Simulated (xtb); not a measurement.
# CH10GeSi2 (SMILES [CH3][GeH]([SiH3])[SiH3]) at GFN-FF

Aim: a single-point energy of CH10GeSi2. 

The results are computed with xtb 6.7.1.

### Step 1. Starting point

CH10GeSi2 has 14 atoms, charge 0, and is taken as a singlet. As SMILES, `[CH3][GeH]([SiH3])[SiH3]`. The shape was relaxed beforehand at GFN2-xTB.

Bond lengths: C1–Ge2 1.989 Å, Ge2–Si3 2.353 Å, Ge2–Si4 2.353 Å, C1–H5 1.087 Å, C1–H6 1.088 Å, C1–H7 1.088 Å, Ge2–H8 1.533 Å, Si3–H9 1.464 Å, Si3–H10 1.465 Å, Si3–H11 1.466 Å, Si4–H12 1.464 Å, Si4–H13 1.466 Å, Si4–H14 1.464 Å. Some angles: C1–Ge2–Si3 109.0°, C1–Ge2–Si4 109.0°, Si3–Ge2–Si4 121.1°, C1–Ge2–H8 102.4°, Si3–Ge2–H8 106.9°, Si4–Ge2–H8 106.9°, Ge2–C1–H5 111.5°, Ge2–C1–H6 111.5°, Ge2–C1–H7 110.6°, Ge2–Si3–H9 111.4°.

### Step 2. A single-point energy at GFN-FF

Input file input.sdf:

```

     RDKit          3D

 14 13  0  0  0  0  0  0  0  0999 V2000
   -0.6071    1.3398   -1.2474 C   0  0  0  0  0  0  0  0  0  0  0  0
   -0.3452    0.1479    0.3233 Ge  0  0  0  0  0  4  0  0  0  0  0  0
    1.7356    0.6312    1.3107 Si  0  0  0  0  0  4  0  0  0  0  0  0
   -0.9212   -2.0519   -0.2813 Si  0  0  0  0  0  4  0  0  0  0  0  0
   -1.6062    1.2358   -1.6643 H   0  0  0  0  0  0  0  0  0  0  0  0
   -0.4643    2.3848   -0.9821 H   0  0  0  0  0  0  0  0  0  0  0  0
    0.1055    1.0983   -2.0334 H   0  0  0  0  0  0  0  0  0  0  0  0
   -1.4242    0.6409    1.2938 H   0  0  0  0  0  0  0  0  0  0  0  0
    1.9312   -0.1304    2.5456 H   0  0  0  0  0  0  0  0  0  0  0  0
    1.8778    2.0526    1.6345 H   0  0  0  0  0  0  0  0  0  0  0  0
    2.8262    0.2783    0.3972 H   0  0  0  0  0  0  0  0  0  0  0  0
   -0.8385   -2.9596    0.8646 H   0  0  0  0  0  0  0  0  0  0  0  0
   -0.0043   -2.5551   -1.3085 H   0  0  0  0  0  0  0  0  0  0  0  0
   -2.2785   -2.1418   -0.8237 H   0  0  0  0  0  0  0  0  0  0  0  0
  2  1  1  0
  3  2  1  0
  4  2  1  0
  5  1  1  0
  6  1  1  0
  7  1  1  0
  8  2  1  0
  9  3  1  0
 10  3  1  0
 11  3  1  0
 12  4  1  0
 13  4  1  0
 14  4  1  0
M  END
$$$$
```

Command:

```
$ xtb --gff --parallel 1 -- input.sdf > run.log
```

The program printed:

```text
* xtb version 6.7.1
   ID    Z sym.   atoms
    1    6 C      1
    2   32 Ge     2
    3   14 Si     3, 4
    4    1 H      5-14

           -------------------------------------------------
          |                Calculation Setup                |
           -------------------------------------------------

          program call               : xtb --gff --parallel 1 -- input.sdf
          coordinate file            : input.sdf
          omp threads                :                     1

          ==================== Thresholds ====================
          CN  :   150.00000
          rep :   500.00000
          disp:  2500.00000
          HB1 :   250.00000
          HB2 :   450.00000

          Pauling EN used:
          Z : 1  EN :  2.20
          Z : 6  EN :  2.55
          Z :14  EN :  1.90
          Z :32  EN :  2.01
          electric field strengths (au): 0.000

           -------------------------------------------------
          |           Force Field Initialization            |
           -------------------------------------------------

          distances ...
          ----------------------------------------
          generating topology and atomic info file ...
          pair mat ...
          computing topology distances matrix with Floyd-Warshall algo ...
          making topology EEQ charges ...
          #fragments for EEQ constrain: 1
          ----------------------------------------
          generating topology and atomic info file ...
          pair mat ...
          computing topology distances matrix with Floyd-Warshall algo ...
          making topology EEQ charges ...
          #fragments for EEQ constrain: 1
          rings ...
          # BATM   108
          # H in HB   7

  atom   neighbors  erfCN metchar sp-hybrid imet pi  qest     coordinates
    1  C       4    3.48   0.00         3    0    0  -0.083   -1.147253    2.531855   -2.357244
    2  Ge      4    3.43   0.02         3    0    0   0.115   -0.652333    0.279490    0.610948
    3  Si      4    3.44   0.04         3    0    0  -0.011    3.279809    1.192795    2.476864
    4  Si      4    3.44   0.04         3    0    0  -0.011   -1.740816   -3.877529   -0.531580
    5  H       1    0.97   0.00         0    0    0   0.016   -3.035278    2.335324   -3.145071
    6  H       1    0.97   0.00         0    0    0   0.016   -0.877400    4.506619   -1.855900
    7  H       1    0.97   0.00         0    0    0   0.016    0.199366    2.075486   -3.842569
    8  H       1    0.96   0.01         0    0    0  -0.028   -2.691348    1.211125    2.444928
    9  H       1    0.96   0.01         0    0    0  -0.005    3.649439   -0.246420    4.810487
   10  H       1    0.96   0.01         0    0    0  -0.005    3.548528    3.878852    3.088757
   11  H       1    0.96   0.01         0    0    0  -0.005    5.340744    0.525911    0.750599
   12  H       1    0.96   0.01         0    0    0  -0.005   -1.584535   -5.592833    1.633857
   13  H       1    0.96   0.01         0    0    0  -0.005   -0.008126   -4.828439   -2.472707
   14  H       1    0.96   0.01         0    0    0  -0.005   -4.305741   -4.047415   -1.556567

          #atoms :   14
          #bonds :   13
          #angl  :   24
          #tors  :   27
          #nmol  :   1
          #optfrag :   1
           -------------------------------------------------
          |                   G F N - F F                   |
          |          A general generic force-field          |
          |                  Version 1.0.3                  |
           -------------------------------------------------
          Number of HB bonds (bound hydrogen)     0
          Number of HB bonds (unbound hydrogen)   0
          Number of XB bonds                      0

 E+G (total)                   0 d,  0 h,  0 min,  0.000 sec
 distance/D3 list               ...        0 min,  0.000 sec (  1.001%)
 non bonded repulsion           ...        0 min,  0.000 sec (  8.396%)
 dCN                            ...        0 min,  0.000 sec (  5.674%)
 EEQ energy and q               ...        0 min,  0.000 sec ( 15.386%)
 D3                             ...        0 min,  0.000 sec ( 11.686%)
 EEQ gradient                   ...        0 min,  0.000 sec (  2.923%)
 bonds                          ...        0 min,  0.000 sec (  9.183%)
 bend and torsion               ...        0 min,  0.000 sec ( 16.506%)
 bonded ATM                     ...        0 min,  0.000 sec (  7.419%)
 HB/XB (incl list setup)        ...        0 min,  0.000 sec ( 14.556%)

         :::::::::::::::::::::::::::::::::::::::::::::::::::::
         ::                     SUMMARY                     ::
         :::::::::::::::::::::::::::::::::::::::::::::::::::::
         :: total energy              -1.373843440424 Eh    ::
         :: gradient norm              0.017748873548 Eh/a0 ::
         ::.................................................::
         :: bond energy               -1.446831982625 Eh    ::
         :: angle energy               0.030957062444 Eh    ::
         :: torsion energy             0.000036013357 Eh    ::
         :: repulsion energy           0.054829691916 Eh    ::
         :: electrostat energy        -0.005046466612 Eh    ::
         :: dispersion energy         -0.007723209310 Eh    ::
         :: HB energy                  0.000000000000 Eh    ::
         :: XB energy                  0.000000000000 Eh    ::
         :: bonded atm energy         -0.000064549594 Eh    ::
         :: external energy            0.000000000000 Eh    ::
         :: add. restraining           0.000000000000 Eh    ::
         :: total charge              -0.000000000000 e     ::
         :::::::::::::::::::::::::::::::::::::::::::::::::::::

           -------------------------------------------------
          |                Property Printout                |
           -------------------------------------------------

molecular dipole:
                 x           y           z       tot (Debye)
 q only:       -0.018       0.022      -0.007       0.074

           -------------------------------------------------
          | TOTAL ENERGY               -1.373843440424 Eh   |
          | GRADIENT NORM               0.017748873548 Eh/α |
           -------------------------------------------------
########################################################################
[WARNING] Runtime exception occurred
-1- gfnff_setup: Could not read topology file.
########################################################################

------------------------------------------------------------------------
------------------------------------------------------------------------
 total:
 * wall-time:     0 d,  0 h,  0 min,  0.004 sec
 *  cpu-time:     0 d,  0 h,  0 min,  0.004 sec
 * ratio c/w:     1.000 speedup
 SCF:
 * wall-time:     0 d,  0 h,  0 min,  0.000 sec
 *  cpu-time:     0 d,  0 h,  0 min,  0.000 sec
 * ratio c/w:     0.997 speedup
```

Standard error:

```text
normal termination of xtb
```

It took 0.018 s on 1 thread of Arm Neoverse N1, shared host.

### Step 3. What came out

At GFN-FF:

| quantity | value |
| --- | --- |
| steric energy (arbitrary zero) | -1.37384 Eh |
| dipole moment (from atomic charges) | 0.07 D |
| dispersion energy | -20.28 kJ/mol |
